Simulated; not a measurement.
# Cu27H5C4N slab: levels of theory

The task, for Cu27H5C4N slab: compare levels of theory; the runs are relaxing the atoms and single point.

Program: an electronic-structure code. Level of theory: DFT PBE+D3(BJ), scalar-relativistic, plane waves, PAW, and further levels as typed in the inputs. These are calculated values, not measurements.

**1. The system as given**

It takes space group Cm (No. 8, monoclinic). Conventional cell: a = 13.282 Å, b = 7.669 Å, c = 22.174 Å, α = 90.00°, β = 90.00°, γ = 90.00°. Cu (site symmetry m) has 9 Cu at 2.56 Å as nearest neighbours. Cu (site symmetry 1) is surrounded by 9 Cu at 2.56 Å. Around Cu (site symmetry 1) lie 12 Cu at 2.56 Å. Cu (site symmetry m) has 12 Cu at 2.56 Å as nearest neighbours. Only part of the 24 independent sites is listed.

Structure file:

```
CELL_PARAMETERS angstrom
7.66857 0.00000 0.00000
3.83429 6.64118 0.00000
0.00000 0.00000 22.17424
ATOMIC_POSITIONS crystal
Cu 0.11111 0.11111 0.40588
Cu 0.44444 0.11111 0.40588
Cu 0.77778 0.11111 0.40588
Cu 0.11111 0.44444 0.40588
Cu 0.44444 0.44444 0.40588
Cu 0.77778 0.44444 0.40588
Cu 0.11111 0.77778 0.40588
Cu 0.44444 0.77778 0.40588
Cu 0.77778 0.77778 0.40588
Cu 0.88889 0.22222 0.50000
Cu 0.22222 0.22222 0.50000
Cu 0.55556 0.22222 0.50000
Cu 0.88889 0.55556 0.50000
Cu 0.22222 0.55556 0.50000
Cu 0.55556 0.55556 0.50000
Cu 0.88889 0.88889 0.50000
Cu 0.22222 0.88889 0.50000
Cu 0.55556 0.88889 0.50000
Cu 0.00000 0.00000 0.59412
Cu 0.33333 0.00000 0.59412
Cu 0.66667 0.00000 0.59412
Cu 0.00000 0.33333 0.59412
Cu 0.33333 0.33333 0.59412
Cu 0.66667 0.33333 0.59412
Cu 0.00000 0.66667 0.59412
Cu 0.33333 0.66667 0.59412
Cu 0.66667 0.66667 0.59412
N 0.40890 0.51553 0.71138
C 0.32178 0.38964 0.71138
C 0.48096 0.18593 0.71138
C 0.66644 0.18593 0.71138
C 0.62191 0.38964 0.71138
H 0.32759 0.67815 0.71363
H 0.16272 0.43989 0.71363
H 0.46396 0.05437 0.71363
H 0.81501 0.05437 0.71363
H 0.73073 0.43989 0.71363
```

**2. Relaxing the atoms: Cu27H5C4N slab, no spin**

Contents of input.yaml:

```yaml
crystal:
  lattice:
    - [7.668573042, 0.0, 0.0]
    - [3.834286521, 6.6411790651, 0.0]
    - [0.0, 0.0, 22.1742424462]
  atoms:
    - { symbol: Cu, position: [0.1111111111, 0.1111111111, 0.4058763235] }
    - { symbol: Cu, position: [0.4444444444, 0.1111111111, 0.4058763235] }
    - { symbol: Cu, position: [0.7777777778, 0.1111111111, 0.4058763235] }
    - { symbol: Cu, position: [0.1111111111, 0.4444444444, 0.4058763235] }
    - { symbol: Cu, position: [0.4444444444, 0.4444444444, 0.4058763235] }
    - { symbol: Cu, position: [0.7777777778, 0.4444444444, 0.4058763235] }
    - { symbol: Cu, position: [0.1111111111, 0.7777777778, 0.4058763235] }
    - { symbol: Cu, position: [0.4444444444, 0.7777777778, 0.4058763235] }
    - { symbol: Cu, position: [0.7777777778, 0.7777777778, 0.4058763235] }
    - { symbol: Cu, position: [-0.1111111111, 0.2222222222, 0.5] }
    - { symbol: Cu, position: [0.2222222222, 0.2222222222, 0.5] }
    - { symbol: Cu, position: [0.5555555556, 0.2222222222, 0.5] }
    - { symbol: Cu, position: [-0.1111111111, 0.5555555556, 0.5] }
    - { symbol: Cu, position: [0.2222222222, 0.5555555556, 0.5] }
    - { symbol: Cu, position: [0.5555555556, 0.5555555556, 0.5] }
    - { symbol: Cu, position: [-0.1111111111, 0.8888888889, 0.5] }
    - { symbol: Cu, position: [0.2222222222, 0.8888888889, 0.5] }
    - { symbol: Cu, position: [0.5555555556, 0.8888888889, 0.5] }
    - { symbol: Cu, position: [0.0, 0.0, 0.5941236765] }
    - { symbol: Cu, position: [0.3333333333, 0.0, 0.5941236765] }
    - { symbol: Cu, position: [0.6666666667, 0.0, 0.5941236765] }
    - { symbol: Cu, position: [0.0, 0.3333333333, 0.5941236765] }
    - { symbol: Cu, position: [0.3333333333, 0.3333333333, 0.5941236765] }
    - { symbol: Cu, position: [0.6666666667, 0.3333333333, 0.5941236765] }
    - { symbol: Cu, position: [0.0, 0.6666666667, 0.5941236765] }
    - { symbol: Cu, position: [0.3333333333, 0.6666666667, 0.5941236765] }
    - { symbol: Cu, position: [0.6666666667, 0.6666666667, 0.5941236765] }
    - { symbol: "N", position: [0.4089017185, 0.5155298963, 0.7113768366] }
    - { symbol: C, position: [0.321784869, 0.3896351676, 0.7113768366] }
    - { symbol: C, position: [0.4809552733, 0.1859332175, 0.7113768366] }
    - { symbol: C, position: [0.6664448425, 0.1859332175, 0.7113768366] }
    - { symbol: C, position: [0.6219132967, 0.3896351676, 0.7113768366] }
    - { symbol: H, position: [0.3275908557, 0.678151622, 0.7136317051] }
    - { symbol: H, position: [0.1627168182, 0.4398880445, 0.7136317051] }
    - { symbol: H, position: [0.4639566742, 0.0543694778, 0.7136317051] }
    - { symbol: H, position: [0.8150071813, 0.0543694778, 0.7136317051] }
    - { symbol: H, position: [0.7307284706, 0.4398880445, 0.7136317051] }
scf:
  occupations: { method: gaussian, width: 0.1 }
output:
  forces: true
  write_density: true
  write_potential: true
  elf: true
  volumetric_format: npy
hamiltonian:
  xc: pbe
  dispersion: d3bj
kpoints:
  mp_grid: { grid: [4, 4, 1] }
efield:
  axis: 3
  dipole_correction: true
relax:
  f_tol: 0.01
  max_steps: 70
  constraints: [{ sites: [0, 1, 2, 3, 4, 5, 6, 7, 8] }]
  escape_saddle: false
```

On the command line:

```bash
> dft run input.yaml --threads 8 --pin off --max-ram 15360MiB --backend cpu --events-out ev --progress --plain --runs-dir out
```

Output:

```text
Warning: RAYON_NUM_THREADS=8 ignored (pool sized by the plan → 8); use --threads N
Engine: dft, aarch64-unknown-linux-gnu
Pseudopotentials: kind: paw
Pseudopotential: Cu, paw, valence charge 19, recommended cutoff 420 eV (normal), Cu.paw
Pseudopotential: N, paw, valence charge 5, recommended cutoff 420 eV (normal), N.paw
Pseudopotential: C, paw, valence charge 4, recommended cutoff 420 eV (normal), C.paw
Pseudopotential: H, paw, valence charge 1, recommended cutoff 420 eV (normal), H.paw
Functional definition: PBE
  parameter kappa = 0.804
  parameter beta = 0.06672455060314922
  exchange = pbe_x(kappa = kappa, mu = beta*pi^2/3)
  correlation = pbe_c(beta = beta)
Crystal: 37 atoms, lattice volume = 1129.298 Å³
Basis set: ecut = 420 eV, 22005 PW (Γ), exchange–correlation on 108×108×300 points (8 copies of the dense FFT grid, shifted against one another)
Bands: 324, of which v1, the nominal top of the filled ones, is band 270 counted from 1 (269 counted from 0)
Symmetry: 2 space group operations
Space group: Cm (ITA 8), of the structure as read, at distance tolerance 1.0e-4 Å
k-points: 7 of 16 (time reversal used)
Non-local potential: Cu, projectors of the file, l = 0: 3, l = 1: 2, l = 2: 3, l = 3: 1
Non-local potential: N, projectors of the file, l = 0: 2, l = 1: 2, l = 2: 1
Non-local potential: C, projectors of the file, l = 0: 2, l = 1: 2, l = 2: 1
Non-local potential: H, projectors of the file, l = 0: 2, l = 1: 1
PAW form: soft (Blöchl's): semilocal exchange-correlation on the pseudo side does not see the compensation charge
PAW one-centre angular grid: Cu, 590 points (default); XC on 64 Gauss nodes
PAW one-centre angular grid: N, 110 points (default); XC on 64 Gauss nodes
PAW one-centre angular grid: C, 110 points (default); XC on 64 Gauss nodes
PAW one-centre angular grid: H, 110 points (default); XC on 64 Gauss nodes
Initial density: superposition of atomic densities (neutral atoms: chi_scale 0, normalization atom), corrected by the library's trained network
Initial wavefunctions: pseudopotential atomic-orbital guess
Functional: x = pbe(κ = 0.804, μ = 0.2195149727645171), c = pbe(β = 0.06672455060314922)
SCF iter   1: F=—  HF=-180349.329655 eV  |F-HF|=—  |Δ(HF+E_count)|=         —  Δρ=3.62e-3  dr2=1.05e0  ethr=1.77e-3  p=0.427 e·Å  D=6.85e-2 V/Å  ΔV_dip=-1.52 eV  dr2_dipole=3.01e-1  V_vac-E_F(+/−)=3.39/4.90 eV  ⟨swp⟩=6.7  Hψ=9103  notcnv=0  defer=184
efield: sawtooth ramp at fractional position 0.0098 (placed from the atoms, in the widest stretch of the axis that holds none; the zero of the levels goes with the place), width 0.1000; the density the first Hamiltonian is built on has a dipole p = 0.427 e·Å; the dipole correction subtracts the counter field D = 6.85e-2 V/Å, which shifts the + side's vacuum level by -1.52 eV against the − side's; the planar-averaged density in the ramp window peaks in size at 7.7e-5 e/Å³
preconditioner: auto → LDOS  [metal: Δε(μ)=0.005 eV  Ē_g=7.864 eV  σ=0.100 eV  W_gap=0.03  n_scr=250 (ndim 8)  ℏωp=19.9 eV  f_vac=0.611  D(μ)=28.62/eV (n_scr^D=188)  β→1.0]
SCF iter   2: F=—  HF=-180349.322205 eV  |F-HF|=—  |Δ(HF+E_count)|=   7.45e-3  Δρ=5.63e-3  dr2=3.89e-1  ethr=1.95e-4  p=0.424 e·Å  D=6.79e-2 V/Å  ΔV_dip=-1.51 eV  dr2_dipole=4.59e-2  V_vac-E_F(+/−)=3.32/4.83 eV  ⟨swp⟩=2.0  Hψ=3787  notcnv=0  defer=318
SCF iter   3: F=—  HF=-180349.308559 eV  |F-HF|=—  |Δ(HF+E_count)|=   1.36e-2  Δρ=3.61e-3  dr2=1.78e-1  ethr=7.22e-5  p=0.412 e·Å  D=6.59e-2 V/Å  ΔV_dip=-1.46 eV  dr2_dipole=3.18e-2  V_vac-E_F(+/−)=3.34/4.80 eV  ⟨swp⟩=2.0  Hψ=3390  notcnv=0  defer=318
SCF iter   4: F=—  HF=-180349.287858 eV  |F-HF|=—  |Δ(HF+E_count)|=   2.07e-2  Δρ=2.37e-3  dr2=8.87e-2  ethr=3.31e-5  p=0.404 e·Å  D=6.48e-2 V/Å  ΔV_dip=-1.44 eV  dr2_dipole=1.35e-2  V_vac-E_F(+/−)=3.36/4.80 eV  ⟨swp⟩=2.0  Hψ=3499  notcnv=0  defer=318
[... 67 lines left out ...]
  atom  18  Cu    -0.00037360     0.00030054     0.00011848
  atom  19  Cu     0.00054757     0.00050716     0.00099666
  atom  20  Cu    -0.00054757     0.00050716     0.00099666
  atom  21  Cu     0.00000000     0.00209397     0.00143923
  atom  22  Cu     0.00000000     0.00082678     0.00071016
  atom  23  Cu    -0.00015458     0.00018264    -0.00019140
  atom  24  Cu     0.00015458     0.00018264    -0.00019140
  atom  25  Cu    -0.00022282     0.00103502     0.00065199
  atom  26  Cu     0.00000000    -0.00056506     0.00008047
  atom  27  Cu     0.00022282     0.00103502     0.00065199
  atom  28  N      0.00000000     0.00088500    -0.00020864
  atom  29  C      0.00071733    -0.00430114    -0.00519309
  atom  30  C     -0.00145904    -0.00177503     0.00287945
  atom  31  C      0.00145904    -0.00177503     0.00287945
  atom  32  C     -0.00071733    -0.00430114    -0.00519309
  atom  33  H      0.00000000     0.00502263     0.00423679
  atom  34  H      0.00122726    -0.00115416    -0.00083925
  atom  35  H     -0.00199112     0.00377092     0.00126852
  atom  36  H      0.00199112     0.00377092     0.00126852
  atom  37  H     -0.00122726    -0.00115416    -0.00083925
  max |Σ_I F_I| component: 2.77e-4 eV/Å
--- Band table (eV; the first three rows and the last of 7) ---
[... 4 lines left out ...]
--- Relaxed structure (11 steps of the walk, 11 accepted, 0 SCFs on fresh bases) ---
  F+E_penalty+E_count = -180349.76422979 eV   max|allowed force component| = 5.193e-3 eV/Å
  atoms:
    - { symbol: Cu, position: [0.11111111111666669, 0.1111111111, 0.4058763235] }
    - { symbol: Cu, position: [0.4444444444166666, 0.1111111111, 0.4058763235] }
    - { symbol: Cu, position: [0.7777777778166666, 0.1111111111, 0.4058763235] }
    - { symbol: Cu, position: [0.11111111111666663, 0.4444444444, 0.4058763235] }
    - { symbol: Cu, position: [0.44444444446666675, 0.4444444444, 0.4058763235] }
    - { symbol: Cu, position: [0.7777777778166667, 0.4444444444, 0.4058763235] }
    - { symbol: Cu, position: [0.1111111111166666, 0.7777777778000001, 0.4058763235] }
    - { symbol: Cu, position: [0.44444444441666653, 0.7777777778000001, 0.4058763235] }
    - { symbol: Cu, position: [0.7777777777666665, 0.7777777778000001, 0.4058763235] }
    - { symbol: Cu, position: [-0.11210562262123919, 0.22236973551332784, 0.4978909231813849] }
    - { symbol: Cu, position: [0.22306922044124478, 0.22236973551332784, 0.4978909231813849] }
    - { symbol: Cu, position: [0.5552060131377637, 0.22292130705780594, 0.4986490435330839] }
    - { symbol: Cu, position: [-0.11084645168892526, 0.555026236711184, 0.49766711551329074] }
    - { symbol: Cu, position: [0.22237106956518937, 0.5543086091858158, 0.49784064144857654] }
    - { symbol: Cu, position: [0.5566536545823283, 0.5543086091858158, 0.49784064144857654] }
    - { symbol: Cu, position: [-0.11072936859650284, 0.8888625449190622, 0.49753292843810926] }
    - { symbol: Cu, position: [0.2217885534288429, 0.8897562264756474, 0.496741712929499] }
    - { symbol: Cu, position: [0.5552001570107739, 0.8888625449190622, 0.49753292843810926] }
    - { symbol: Cu, position: [0.0012636389325743562, -0.0011330535474938347, 0.5893246319174226] }
    - { symbol: Cu, position: [0.3332027479482529, -0.0011330535474938347, 0.5893246319174226] }
    - { symbol: Cu, position: [0.6682118014960944, -0.003090269658855428, 0.5890236724175819] }
    - { symbol: Cu, position: [0.00018908275801371444, 0.33295516781730594, 0.5893643047302243] }
    - { symbol: Cu, position: [0.3317068699540434, 0.3326323612509242, 0.5909673206991064] }
    - { symbol: Cu, position: [0.6689941021283654, 0.3326323612509242, 0.5909673206991064] }
    - { symbol: Cu, position: [-0.0009277672126189462, 0.6670028638029933, 0.5894903271052949] }
    - { symbol: Cu, position: [0.3313773413101093, 0.6705786507131148, 0.5870518336628969] }
    - { symbol: Cu, position: [0.6672582367429589, 0.6670028638029933, 0.5894903271052949] }
    - { symbol: N, position: [0.36964722653913384, 0.5940388802550656, 0.7163993051646597] }
    - { symbol: C, position: [0.2817294674032317, 0.47574257949543863, 0.7138777003180597] }
    - { symbol: C, position: [0.43542308136101027, 0.2759064233318211, 0.7121467791170947] }
    - { symbol: C, position: [0.6220038286405019, 0.2759064233318211, 0.7121467791170947] }
    - { symbol: C, position: [0.5758612864346628, 0.47574257949543863, 0.7138777003180597] }
    - { symbol: H, position: [0.2939553943321401, 0.7454225446690533, 0.7094483386389531] }
    - { symbol: H, position: [0.11955786913408173, 0.5414315869517461, 0.714622166055772] }
    - { symbol: H, position: [0.41608646673586275, 0.14519169248244937, 0.7126409116264301] }
    - { symbol: H, position: [0.7720551741150213, 0.14519169248244937, 0.7126409116264301] }
    - { symbol: H, position: [0.6723438772475054, 0.5414315869517461, 0.714622166055772] }
```

Run time: 12 min. Hardware: 8 threads of Arm Neoverse V1, shared host; peak memory 12 GiB.

The steps of the relaxation:

```
step  E - E(step 1) (eV/cell)  largest force component (eV/Å)
   1                   0.0000                          2.2836
   2                  -0.3501                          0.9663
   3                  -0.4371                          0.4829
   4                  -0.4661                          0.1215
   5                  -0.4687                          0.0690
   6                  -0.4738                          0.0714
   7                  -0.4779                          0.1506
   8                  -0.4804                          0.1210
   9                  -0.4820                          0.0223
  10                  -0.4822                          0.0223
  11                  -0.4823                          0.0052
```

Step 1 is the start.

A dipole layer in the vacuum cancels the field that periodic copies would set up if the slab's two faces differ.

Atoms 1, 2, 3, 4, 5, 6, 7, 8, 9, counted from 1, stay fixed.

Density in a lattice plane of the grid's cell (edges 7.67 and 7.67 Å, at 0.712 of the third edge), which holds N and C and H.

Values in e/Å³, 12 rows by 12 columns:
```
 0.00  0.00  0.01  0.01  0.00  0.00  0.00  0.00  0.00  0.00  0.00  0.00
 0.00  0.01  0.05  0.15  0.05  0.01  0.00  0.00  0.00  0.00  0.00  0.00
 0.01  0.01  0.07  0.85  0.87  0.07  0.01  0.01  0.00  0.00  0.00  0.00
 0.02  0.09  0.11  0.67  3.01  0.67  0.11  0.09  0.03  0.01  0.00  0.01
 0.06  0.72  0.82  0.97  3.38  3.29  0.98  0.81  0.81  0.07  0.01  0.01
 0.02  0.33  1.60  1.89  1.85  1.48  1.78  1.90  1.67  0.30  0.02  0.00
 0.00  0.03  0.21  0.98  2.18  0.65  0.65  2.13  0.98  0.19  0.03  0.00
-0.01  0.00  0.02  0.15  1.18  1.93  1.20  1.93  1.18  0.15  0.02  0.00
 0.00  0.00  0.00  0.05  0.53  1.93  1.88  1.87  1.96  0.55  0.05  0.00
 0.00  0.00  0.00  0.02  0.27  2.02  0.88  0.47  0.88  1.92  0.30  0.02
 0.00  0.00  0.00  0.00  0.04  0.34  0.31  0.08  0.09  0.33  0.31  0.04
-0.01  0.00  0.00  0.00 -0.01  0.02  0.04  0.02 -0.01  0.02  0.04  0.02
```
Columns run along the first of these edges and rows up along the second, over one cell in 12 and 12 even steps from the bottom left corner. Atoms in the plane (fractional): N at (0.37, 0.59), C at (0.28, 0.48), C at (0.44, 0.28), C at (0.62, 0.28), C at (0.58, 0.48), H at (0.29, 0.75), H at (0.12, 0.54), H at (0.42, 0.15), H at (0.77, 0.15), H at (0.67, 0.54).

ELF in the same plane.

Ten even steps from ' ' (0.00) to '@' (1.00):
```
                                                
          ..                                    
        --**##++..                              
        ==@@@@@@%%--                            
        ..##@@@@@@##..                          
::--..    --##@@@@%%==    ..::::                
**%%%%++::::++******++--..--##%%##--          ..
%%@@@@@@##==++##--..++##==++%%@@@@@@++        ::
**@@@@@@@@##++##%%==++%%##==%%@@@@@@@@==        
..##@@@@@@%%::::####++##**..::%%@@@@@@%%..      
  ::**%%%%##==..--==::..====..--##%%%%##::      
      ::--==++##%%%%==..::##%%##**====::..      
            ::**%%%%**++++++##%%##==..          
            ..--++==..--%%##::..++++::          
            ..==####==..**@@**..==####==..      
            ::##@@@@@@%%**####**##@@@@@@##--    
              ++@@@@@@@@%%++====**@@@@@@@@%%::  
              ..##@@@@@@@@++....::##@@@@@@@@==  
                  ++@@@@@@**..    ::##@@@@%%==  
                    ..==++--..        --++==..  
```
Columns run along the first of these edges and rows up along the second, over one cell in 24 and 20 even steps from the bottom left corner. Atoms in the plane (fractional): N at (0.37, 0.59), C at (0.28, 0.48), C at (0.44, 0.28), C at (0.62, 0.28), C at (0.58, 0.48), H at (0.29, 0.75), H at (0.12, 0.54), H at (0.42, 0.15), H at (0.77, 0.15), H at (0.67, 0.54).

Both are smooth fields of the valence electrons: close to the nuclei they are not physical.

Outside the cores ELF peaks at 1.00 at H; 0.92 on the C–C line, 0.7 Å from C; 0.90 on the N–C line, 0.6 Å from N.

**3. Single point: PBE**

It takes the final geometry of step 2.

Contents of input.yaml:

```yaml
crystal:
  lattice:
    - [7.668573042, 0.0, 0.0]
    - [3.834286521, 6.6411790651, 0.0]
    - [0.0, 0.0, 22.1742424462]
  atoms:
    - { symbol: Cu, position: [0.1111111111, 0.1111111111, 0.4058763235] }
    - { symbol: Cu, position: [0.4444444444, 0.1111111111, 0.4058763235] }
    - { symbol: Cu, position: [0.7777777778, 0.1111111111, 0.4058763235] }
    - { symbol: Cu, position: [0.1111111111, 0.4444444444, 0.4058763235] }
    - { symbol: Cu, position: [0.4444444445, 0.4444444444, 0.4058763235] }
    - { symbol: Cu, position: [0.7777777778, 0.4444444444, 0.4058763235] }
    - { symbol: Cu, position: [0.1111111111, 0.7777777778, 0.4058763235] }
    - { symbol: Cu, position: [0.4444444444, 0.7777777778, 0.4058763235] }
    - { symbol: Cu, position: [0.7777777778, 0.7777777778, 0.4058763235] }
    - { symbol: Cu, position: [-0.1121056226, 0.2223697355, 0.4978909232] }
    - { symbol: Cu, position: [0.2230692204, 0.2223697355, 0.4978909232] }
    - { symbol: Cu, position: [0.5552060131, 0.2229213071, 0.4986490435] }
    - { symbol: Cu, position: [-0.1108464517, 0.5550262367, 0.4976671155] }
    - { symbol: Cu, position: [0.2223710696, 0.5543086092, 0.4978406414] }
    - { symbol: Cu, position: [0.5566536546, 0.5543086092, 0.4978406414] }
    - { symbol: Cu, position: [-0.1107293686, 0.8888625449, 0.4975329284] }
    - { symbol: Cu, position: [0.2217885534, 0.8897562265, 0.4967417129] }
    - { symbol: Cu, position: [0.555200157, 0.8888625449, 0.4975329284] }
    - { symbol: Cu, position: [0.0012636389, -0.0011330535, 0.5893246319] }
    - { symbol: Cu, position: [0.3332027479, -0.0011330535, 0.5893246319] }
    - { symbol: Cu, position: [0.6682118015, -0.0030902697, 0.5890236724] }
    - { symbol: Cu, position: [0.0001890828, 0.3329551678, 0.5893643047] }
    - { symbol: Cu, position: [0.33170687, 0.3326323613, 0.5909673207] }
    - { symbol: Cu, position: [0.6689941021, 0.3326323613, 0.5909673207] }
    - { symbol: Cu, position: [-0.0009277672, 0.6670028638, 0.5894903271] }
    - { symbol: Cu, position: [0.3313773413, 0.6705786507, 0.5870518337] }
    - { symbol: Cu, position: [0.6672582367, 0.6670028638, 0.5894903271] }
    - { symbol: "N", position: [0.3696472265, 0.5940388803, 0.7163993052] }
    - { symbol: C, position: [0.2817294674, 0.4757425795, 0.7138777003] }
    - { symbol: C, position: [0.4354230814, 0.2759064233, 0.7121467791] }
    - { symbol: C, position: [0.6220038286, 0.2759064233, 0.7121467791] }
    - { symbol: C, position: [0.5758612864, 0.4757425795, 0.7138777003] }
    - { symbol: H, position: [0.2939553943, 0.7454225447, 0.7094483386] }
    - { symbol: H, position: [0.1195578691, 0.541431587, 0.7146221661] }
    - { symbol: H, position: [0.4160864667, 0.1451916925, 0.7126409116] }
    - { symbol: H, position: [0.7720551741, 0.1451916925, 0.7126409116] }
    - { symbol: H, position: [0.6723438772, 0.541431587, 0.7146221661] }
scf:
  occupations: { method: gaussian, width: 0.1 }
output:
  forces: true
hamiltonian:
  xc: pbe
kpoints:
  mp_grid: { grid: [4, 4, 1] }
efield:
  axis: 3
  dipole_correction: true
```

On the command line:

```bash
> dft run input.yaml --threads 8 --pin off --max-ram 15360MiB --backend cpu --events-out ev --progress --plain --runs-dir out
```

Output (excerpt; [...] marks lines left out):

```text
Warning: RAYON_NUM_THREADS=8 ignored (pool sized by the plan → 8); use --threads N
[...]
[... 6 set-up lines as earlier in the session ...]
[...]
Crystal: 37 atoms, lattice volume = 1129.298 Å³
Basis set: ecut = 420 eV, 22005 PW (Γ), exchange–correlation on 108×108×300 points (8 copies of the dense FFT grid, shifted against one another)
Bands: 307, of which v1, the nominal top of the filled ones, is band 270 counted from 1 (269 counted from 0)
[... 2 set-up lines as earlier in the session ...]
[...]
SCF converged after 15 iterations
Free energy (F): -180338.236774 eV
[...]
E sigma→0 (E₀):  -180338.164345 eV
Entropy (-TS):   -0.144858 eV (-3.915 meV/atom)
Fermi energy:    2.331346 eV
Dipole field:    D = 0.049748 V/Å  (p = 0.310474 e·Å, saw-weighted, corrected)
Work function:   Φ+ = 3.6604 eV   Φ− = 4.7635 eV
Levels:          The Fermi level and band energies are counted from a zero that moves with the ramp; work functions are not
[...]
--- Forces (eV/Å), atoms counted from 1 ---
  atom   1  Cu     0.00000000     0.02371305    -0.15606555
  atom   2  Cu     0.00949836     0.00884837    -0.11958831
  atom   3  Cu    -0.00949836     0.00884837    -0.11958831
  atom   4  Cu     0.00100015     0.00110498    -0.14861009
  atom   5  Cu     0.00000000    -0.00546716    -0.13387396
  atom   6  Cu    -0.00100015     0.00110498    -0.14861009
  atom   7  Cu    -0.01124782    -0.01914675    -0.16616377
  atom   8  Cu     0.01124782    -0.01914675    -0.16616377
[...]
```

It took 73 s on 8 threads of Arm Neoverse V1, shared host; peak memory 8.3 GiB.

[end of part 1 of 2]
